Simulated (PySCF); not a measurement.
# C₃H₁₁B₂N: a tour of settings, part 2 of 2

PySCF 2.14.0. Atoms count from 0.

### Step 4. Nuclear shieldings: mPW1PW91/3-21G

The job: settings as JSON, then the geometry in Å.

```
{"job": {"kind": "nmr", "xc": "mPW1PW91", "basis": "3-21G", "pop": false, "grid": 4}, "charge": 0, "multiplicity": 1}
C      2.907871    -0.461901    -0.154963
B      1.525308     0.301375    -0.070240
N      0.317225    -0.422688    -0.019020
B     -1.029819     0.021194     0.055279
C     -2.194015    -1.056190     0.085383
C     -1.381764     1.564779     0.104207
H      3.570413    -0.158453     0.654421
H      3.429448    -0.206767    -1.076947
H      2.818503    -1.546431    -0.118752
H      1.496189     1.471790    -0.053080
H      0.424771    -1.430189    -0.040877
H     -2.815508    -0.932404     0.970965
H     -1.844660    -2.087313     0.071941
H     -2.860244    -0.924965    -0.766436
H     -1.002751     2.080699    -0.775335
H     -0.917151     2.045997     0.962145
H     -2.450815     1.753497     0.161399
```

Method: GIAO mPW1PW91/3-21G NMR shielding, non-relativistic, gas phase.

Standard output:

```text
coarse grid: 13312 points
cycle   1  E = -224.1524001510  dE =  2.243e-01  |g| = 4.982e-01  |ddm| = 3.509e+00
cycle   2  E = -224.1553454737  dE = -2.945e-03  |g| = 4.917e-01  |ddm| = 9.088e-01
cycle   3  E = -224.2145984553  dE = -5.925e-02  |g| = 4.605e-02  |ddm| = 4.484e-01
cycle   4  E = -224.2149670436  dE = -3.686e-04  |g| = 2.347e-02  |ddm| = 5.409e-02
cycle   5  E = -224.2150851522  dE = -1.181e-04  |g| = 2.944e-03  |ddm| = 2.074e-02
cycle   6  E = -224.2150878788  dE = -2.727e-06  |g| = 4.074e-04  |ddm| = 4.183e-03
final grid: 342696 points
cycle   7  E = -224.2191922085  dE = -2.115e-05  |g| = 6.076e-03  |ddm| = 1.950e-02
cycle   8  E = -224.2191912628  dE =  9.457e-07  |g| = 6.583e-03  |ddm| = 1.104e-02
cycle   9  E = -224.2192013215  dE = -1.006e-05  |g| = 5.742e-04  |ddm| = 5.388e-03
cycle  10  E = -224.2192013950  dE = -7.346e-08  |g| = 1.040e-04  |ddm| = 5.592e-04
cycle  11  E = -224.2192013972  dE = -2.210e-09  |g| = 2.105e-05  |ddm| = 9.297e-05
cycle  12  E = -224.2192013973  dE = -1.339e-10  |g| = 4.110e-06  |ddm| = 2.914e-05
converged SCF energy = -224.2192013973

GIAO shielding tensors (ppm)
atom      isotropic    diamagn.    paramagn.     s11        s22        s33       span
  0 C      197.009     252.453     -55.444    185.425    196.631    208.971     23.546
  1 B       81.307     189.961    -108.654     36.241     70.346    137.335    101.094
  2 N      122.013     320.664    -198.651     -1.704    147.856    219.887    221.591
  3 B       76.372     182.966    -106.594     28.278     68.490    132.348    104.069
  4 C      194.642     252.871     -58.229    184.837    188.312    210.776     25.939
  5 C      201.685     252.362     -50.676    193.325    204.408    207.324     13.999
  6 H       32.164      30.425       1.739     28.941     29.432     38.120      9.179
  7 H       32.232      30.397       1.835     29.120     29.401     38.175      9.055
  8 H       32.802      31.522       1.279     29.188     31.554     37.663      8.475
  9 H       26.523      31.789      -5.266     23.859     25.796     29.914      6.056
 10 H       26.782      32.919      -6.137     22.876     27.899     29.570      6.694
 11 H       32.139      31.186       0.953     28.553     30.438     37.426      8.873
 12 H       32.903      31.867       1.036     29.095     31.078     38.536      9.441
 13 H       32.156      31.138       1.017     28.654     30.363     37.450      8.797
 14 H       32.461      31.398       1.062     28.140     30.964     38.278     10.137
 15 H       32.460      31.395       1.065     28.142     30.962     38.275     10.133
 16 H       32.553      31.909       0.644     28.489     31.388     37.781      9.292
```

Wall time 7.3 s (1 thread of AMD EPYC 9R45, shared host); peak memory 0.67 GiB.

In short: σ C0 197.0, C4 198.2, B3 76.4, B1 81.3, H9 26.52, H10 26.78 ppm (means over like atoms).

### Step 5. Shielding tensors: CAM-B3LYP/6-311+G(2d,p)

Settings changed since step 4:

```diff
@@ -1,2 +1,2 @@
-{"job": {"kind": "nmr", "xc": "mPW1PW91", "basis": "3-21G", "pop": false, "grid": 4}, "charge": 0, "multiplicity": 1}
+{"job": {"kind": "nmr", "xc": "CAM-B3LYP", "basis": "6-311+G(2d,p)", "pop": false, "scf": {"guess": "1e", "max_cycle": 57}}, "charge": 0, "multiplicity": 1}
 C      2.907871    -0.461901    -0.154963
```

Method: GIAO CAM-B3LYP/6-311+G(2d,p) NMR shielding, non-relativistic, gas phase.

Standard output:

```text
final grid: 126128 points
cycle   1  E = -79.9009792967  dE =  6.672e+01  |g| = 1.353e+01  |ddm| = 4.579e+02
cycle   2  E = -88.7601144000  dE = -8.859e+00  |g| = 1.769e+01  |ddm| = 4.577e+02
cycle   3  E = -202.5185075214  dE = -1.138e+02  |g| = 5.496e+00  |ddm| = 2.475e+01
cycle   4  E = -139.0138763485  dE =  6.350e+01  |g| = 1.324e+01  |ddm| = 3.513e+01
cycle   5  E = -206.0954340540  dE = -6.708e+01  |g| = 6.622e+00  |ddm| = 3.311e+01
cycle   6  E = -224.5448362889  dE = -1.845e+01  |g| = 1.829e+00  |ddm| = 7.913e+00
cycle   7  E = -225.2140195019  dE = -6.692e-01  |g| = 7.301e-01  |ddm| = 1.378e+00
cycle   8  E = -225.3968773318  dE = -1.829e-01  |g| = 3.220e-01  |ddm| = 1.149e+00
cycle   9  E = -225.4249214894  dE = -2.804e-02  |g| = 1.060e-01  |ddm| = 4.332e-01
cycle  10  E = -225.4275866742  dE = -2.665e-03  |g| = 2.299e-02  |ddm| = 9.028e-02
cycle  11  E = -225.4277438708  dE = -1.572e-04  |g| = 9.376e-03  |ddm| = 3.063e-02
cycle  12  E = -225.4277663856  dE = -2.251e-05  |g| = 3.211e-03  |ddm| = 9.741e-03
cycle  13  E = -225.4277701100  dE = -3.724e-06  |g| = 7.794e-04  |ddm| = 5.054e-03
cycle  14  E = -225.4277703617  dE = -2.517e-07  |g| = 2.520e-04  |ddm| = 1.244e-03
cycle  15  E = -225.4277703866  dE = -2.489e-08  |g| = 4.547e-05  |ddm| = 4.895e-04
cycle  16  E = -225.4277703874  dE = -8.205e-10  |g| = 1.275e-05  |ddm| = 9.980e-05
converged SCF energy = -225.4277703874

GIAO shielding tensors (ppm)
atom      isotropic    diamagn.    paramagn.     s11        s22        s33       span
  0 C      178.154     244.527     -66.373    163.501    176.576    194.385     30.884
  1 B       50.593     192.105    -141.512     -1.129     34.830    118.078    119.207
  2 N       83.006     316.167    -233.162    -59.559    118.916    189.659    249.218
  3 B       44.125     189.141    -145.016    -11.144     32.608    110.909    122.053
  4 C      175.652     246.405     -70.753    164.373    166.216    196.367     31.993
  5 C      183.575     246.901     -63.326    174.365    185.762    190.598     16.232
  6 H       31.370      29.172       2.198     28.161     29.164     36.786      8.625
  7 H       31.426      29.190       2.237     28.309     29.144     36.827      8.518
  8 H       31.906      30.816       1.090     28.372     31.040     36.307      7.935
  9 H       26.150      32.061      -5.911     22.839     25.347     30.262      7.424
 10 H       25.699      34.593      -8.894     22.097     25.554     29.445      7.348
 11 H       31.318      30.589       0.730     27.826     30.105     36.024      8.197
 12 H       31.990      31.415       0.575     28.111     30.738     37.122      9.011
 13 H       31.327      30.574       0.753     27.918     30.022     36.040      8.122
 14 H       31.560      31.173       0.388     27.371     30.299     37.011      9.639
 15 H       31.563      31.177       0.386     27.379     30.302     37.009      9.629
 16 H       31.603      31.007       0.596     27.645     30.891     36.274      8.629
```

It took 27 s on 1 thread of AMD EPYC 9R45, shared host; peak memory 1.1 GiB.

Despite a poor start guess, the SCF converged in 16 cycles.

Key values: σ C0 178.2, C4 179.6, B3 44.1, B1 50.6, H10 25.70, H9 26.15 ppm (means over like atoms).

### Step 6. TDDFT and polarisability: PBE0/def2-SVP in cyclohexane

Settings changed since step 5:

```diff
@@ -1,2 +1,2 @@
-{"job": {"kind": "nmr", "xc": "CAM-B3LYP", "basis": "6-311+G(2d,p)", "pop": false, "scf": {"guess": "1e", "max_cycle": 57}}, "charge": 0, "multiplicity": 1}
+{"job": {"kind": "uv", "xc": "PBE0", "basis": "def2-SVP", "solvent": "cyclohexane", "nstates": 6, "ntriplets": 5, "tda": false}, "charge": 0, "multiplicity": 1}
 C      2.907871    -0.461901    -0.154963
```

Method: TDDFT PBE0/def2-SVP, vertical, IEF-PCM cyclohexane (non-equilibrium linear response), core orbitals frozen in the response.

Standard output:

```text
coarse grid: 13312 points
cycle   1  E = -224.9369006344  dE =  3.070e-01  |g| = 5.419e-01  |ddm| = 3.931e+00
cycle   2  E = -224.9290772103  dE =  7.823e-03  |g| = 5.828e-01  |ddm| = 1.104e+00
cycle   3  E = -225.0151519608  dE = -8.607e-02  |g| = 5.435e-02  |ddm| = 5.516e-01
cycle   4  E = -225.0156848095  dE = -5.328e-04  |g| = 2.624e-02  |ddm| = 5.771e-02
cycle   5  E = -225.0158375569  dE = -1.527e-04  |g| = 3.442e-03  |ddm| = 2.027e-02
cycle   6  E = -225.0158408290  dE = -3.272e-06  |g| = 6.517e-04  |ddm| = 4.355e-03
final grid: 126128 points
cycle   7  E = -225.0433961952  dE = -3.331e-05  |g| = 8.884e-03  |ddm| = 2.870e-02
cycle   8  E = -225.0433921471  dE =  4.048e-06  |g| = 9.904e-03  |ddm| = 1.656e-02
cycle   9  E = -225.0434162223  dE = -2.408e-05  |g| = 8.001e-04  |ddm| = 8.636e-03
cycle  10  E = -225.0434163652  dE = -1.429e-07  |g| = 1.068e-04  |ddm| = 6.380e-04
cycle  11  E = -225.0434163676  dE = -2.446e-09  |g| = 3.040e-05  |ddm| = 1.221e-04
cycle  12  E = -225.0434163679  dE = -2.858e-10  |g| = 4.717e-06  |ddm| = 4.100e-05
converged SCF energy = -225.0434163679

Static polarisability (au): isotropic 71.225, principal 53.288 69.853 90.534

Singlet excitations
state   eV       nm        f      main configurations
  1   6.3863    194.1   0.00002   H->L 0.96
  2   6.5979    187.9   0.00015   H-1->L 0.95
  3   7.0935    174.8   0.48734   H-2->L 0.97
  4   7.6139    162.8   0.02183   H-3->L 0.97
  5   8.5180    145.6   0.00738   H-4->L 0.83, H->L+2 0.08
  6   8.7549    141.6   0.00101   H->L+2 0.71, H-4->L 0.12, H-5->L 0.11

Triplet excitations (Tamm-Dancoff, eV): 5.9846 6.0900 6.1063 7.1526 7.8104
```

Run time: 9.6 s. Hardware: 1 thread of AMD EPYC 9R45, shared host; peak memory 0.87 GiB.

The orbitals next to the gap, with their largest atomic shares:

```csv
orbital,eV,atoms
HOMO−3,-9.54,"C5 17 %, B3 12 %, N2 11 %"
HOMO−2,-8.73,"N2 62 %, B1 12 %, B3 8 %"
HOMO−1,-8.69,"B1 31 %, C0 30 %, H9 16 %"
HOMO,-8.37,"B3 26 %, C5 26 %, C4 24 %"
LUMO,-0.41,"B1 47 %, B3 35 %"
LUMO+1,1.87,"H10 18 %, B3 10 %, H12 9 %"
LUMO+2,1.91,"B3 34 %, B1 28 %, N2 22 %"
```

With each of the 6 states as a Gaussian band of 0.4 eV half-width at 1/e, the curve within the window shown has maxima at 175 nm (ε 20,000), 146 nm (ε 330) L/(mol cm). Beyond the last state computed it falls off for lack of states. The curve at chosen wavelengths:

nm, ε (L/mol/cm) and a bar:
```
      137         73 
      140        182 
      143        296 
      146        332 #
      149        289 
      152        291 
      155        514 #
      159       1582 ##
      162       3591 #####
      165       7246 ###########
      168      12308 ###################
      171      17201 ##########################
      174      19785 ##############################
      177      18937 #############################
      180      15304 #######################
      183      10603 ################
      186       6391 ##########
      189       3397 #####
      192       1613 ##
      196        512 #
      199        196 
      202         69 
      205         23 
      208          7 
      211          2 
      214          1
```

Further results of this job:

```csv
property,computed
dipole moment (D),1.12
polarisability (Å³),10.55
HOMO–LUMO gap (eV),7.96
−ε(HOMO) (eV),8.37
```

### Step 7. Run by run: NMR shifts

Isotropic shieldings (ppm) of some atoms, chosen among heavy atoms and hydrogens apart, means over like atoms, with basis size and wall time:

```csv
run,C0,C4,H10,H11,B3,B1,N2,functions,time
PBE0/aug-pcSseg-1 in methanol,177.9,179.3,24.28,31.03,43.0,49.5,76.6,255,22 s
mPW1PW91/3-21G,197.0,198.2,26.78,32.45,76.4,81.3,122.0,76,7.3 s
"CAM-B3LYP/6-311+G(2d,p)",178.2,179.6,25.70,31.56,44.1,50.6,83.0,228,27 s
```

### Step 8. Outcome

This closing draws on all 2 parts.

| quantity | value |
| --- | --- |
| shieldings of C, H, B (PBE0/aug-pcSseg-1, methanol, a mean where the table joins atoms) | C0 177.9, C4 179.3, H10 24.3, H9 25.8, H6 31.0, H11 31.0, B3 43.0, B1 49.5 ppm and more |
| largest coupling of the table (BHandHLYP/6-31++G**) | 1J(B,H) B1–H9, 155.9 Hz |
| lowest singlet (PBE0/def2-SVP) | 6.39 eV (194 nm), f = 0.000 |
| brightest single state of those computed | state 3, 7.09 eV, f = 0.487 |
| lowest triplet | 5.98 eV |
| range of the shielding of N2 | 76.6 to 122.0 ppm |

In words: Single values in the summary come from the first sound run of each kind (PBE0/aug-pcSseg-1; BHandHLYP/6-31++G**; PBE0/def2-SVP), which need not be the best level. At PBE0/aug-pcSseg-1: Shielding is most anisotropic at N2 (span 267 ppm, paramagnetic term -264 ppm). In the run at BHandHLYP/6-31++G**, the largest coupling of the table is B1–H9, 155.9 Hz, of which the Fermi-contact term gives 155.9 Hz. Couplings across rotatable bonds belong to this one conformer; where others are populated, the observed values are averages. The lowest singlet, at 6.39 eV, is HOMO→LUMO 0.96 and is dark; of the 6 states computed, the strongest absorption comes from state 3 at 7.09 eV. The lowest triplet lies 0.40 eV below the lowest singlet (triplets in Tamm-Dancoff, singlets in full TDDFT). The basis of PBE0/def2-SVP has no diffuse functions, so Rydberg states are missing and the high states are unreliable. In ppm, N2 moves most: its shielding spreads over 45.4 ppm, from 76.6 (PBE0/aug-pcSseg-1 in methanol) to 122.0 (mPW1PW91/3-21G). Couplings from bases without tight functions are rough.
